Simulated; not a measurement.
# YSc3O6: the cost of one run

Code: an electronic-structure code. PAW datasets, plane waves, zero pressure. Note: simulated data, non-magnetic, for a generated structure that need not be the stable one.

### Step 1. Starting point

This is the cell as the run starts from it, not yet at rest; its lengths are not the crystal's.

Space group Pm (No. 6), monoclinic; a = 5.579 Å, b = 3.588 Å, c = 6.214 Å, β = 90.0° in the conventional setting, 12.44 Å³ an atom. Near Y stand 7 O at 2.16–2.49 Å; near Sc stand 7 O at 2.16–2.49 Å; near O stand 3 Sc at 2.16 Å and 1 Y at 2.23 Å; near O stand 2 Sc at 2.16–2.23 Å and 2 Y at 2.16 Å; near O stand 5 Sc at 2.49 Å and 1 Y at 2.49 Å.

Structure file:

```
CELL_PARAMETERS angstrom
5.57855 0.00000 0.00000
0.00000 3.58773 0.00000
0.00000 0.00000 6.21413
ATOMIC_POSITIONS crystal
Y 0.75376 0.00000 0.33333
Sc 0.24624 0.50000 0.16667
O 0.35411 0.00000 0.33333
O 0.64589 0.50000 0.16667
O 0.00000 0.00000 0.00000
Sc 0.75376 0.50000 0.83333
Sc 0.24624 0.00000 0.66667
O 0.35411 0.50000 0.83333
O 0.64589 0.00000 0.66667
O 0.00000 0.50000 0.50000
```

### Step 2. Relaxing with PBE

Contents of input.yaml:

```yaml
crystal:
  lattice:
    - [5.57854667, 0.0, 0.0]
    - [0.0, 3.58772817, 0.0]
    - [0.0, 0.0, 6.21412748]
  atoms:
    - { symbol: "Y", position: [0.75376432, 0.0, 0.33333333] }
    - { symbol: Sc, position: [0.24623568, 0.5, 0.16666666] }
    - { symbol: O, position: [0.35410935, 0.0, 0.33333333] }
    - { symbol: O, position: [0.64589065, 0.5, 0.16666666] }
    - { symbol: O, position: [0.0, 0.0, 0.0] }
    - { symbol: Sc, position: [0.75376432, 0.5, 0.83333334] }
    - { symbol: Sc, position: [0.24623568, 0.0, 0.66666666] }
    - { symbol: O, position: [0.35410935, 0.5, 0.83333334] }
    - { symbol: O, position: [0.64589065, 0.0, 0.66666666] }
    - { symbol: O, position: [0.0, 0.5, 0.5] }
kpoints:
  mp_grid: { grid: [4, 6, 4] }
hamiltonian:
  xc: pbe
scf:
  occupations: { method: fermi_dirac, width: 0.02 }
relax:
  f_tol: 0.005
  cell: {}
```

Started as:

```
dft run input.yaml --threads 4 --pin off --max-ram 6451MiB --backend cpu --events-out ev --progress --plain --runs-dir out
```

Q: Estimate wall time and peak memory on 4 threads of Intel Xeon 6975P-C (Granite Rapids), shared host.

About 55 s, with a peak of 0.58 GiB.
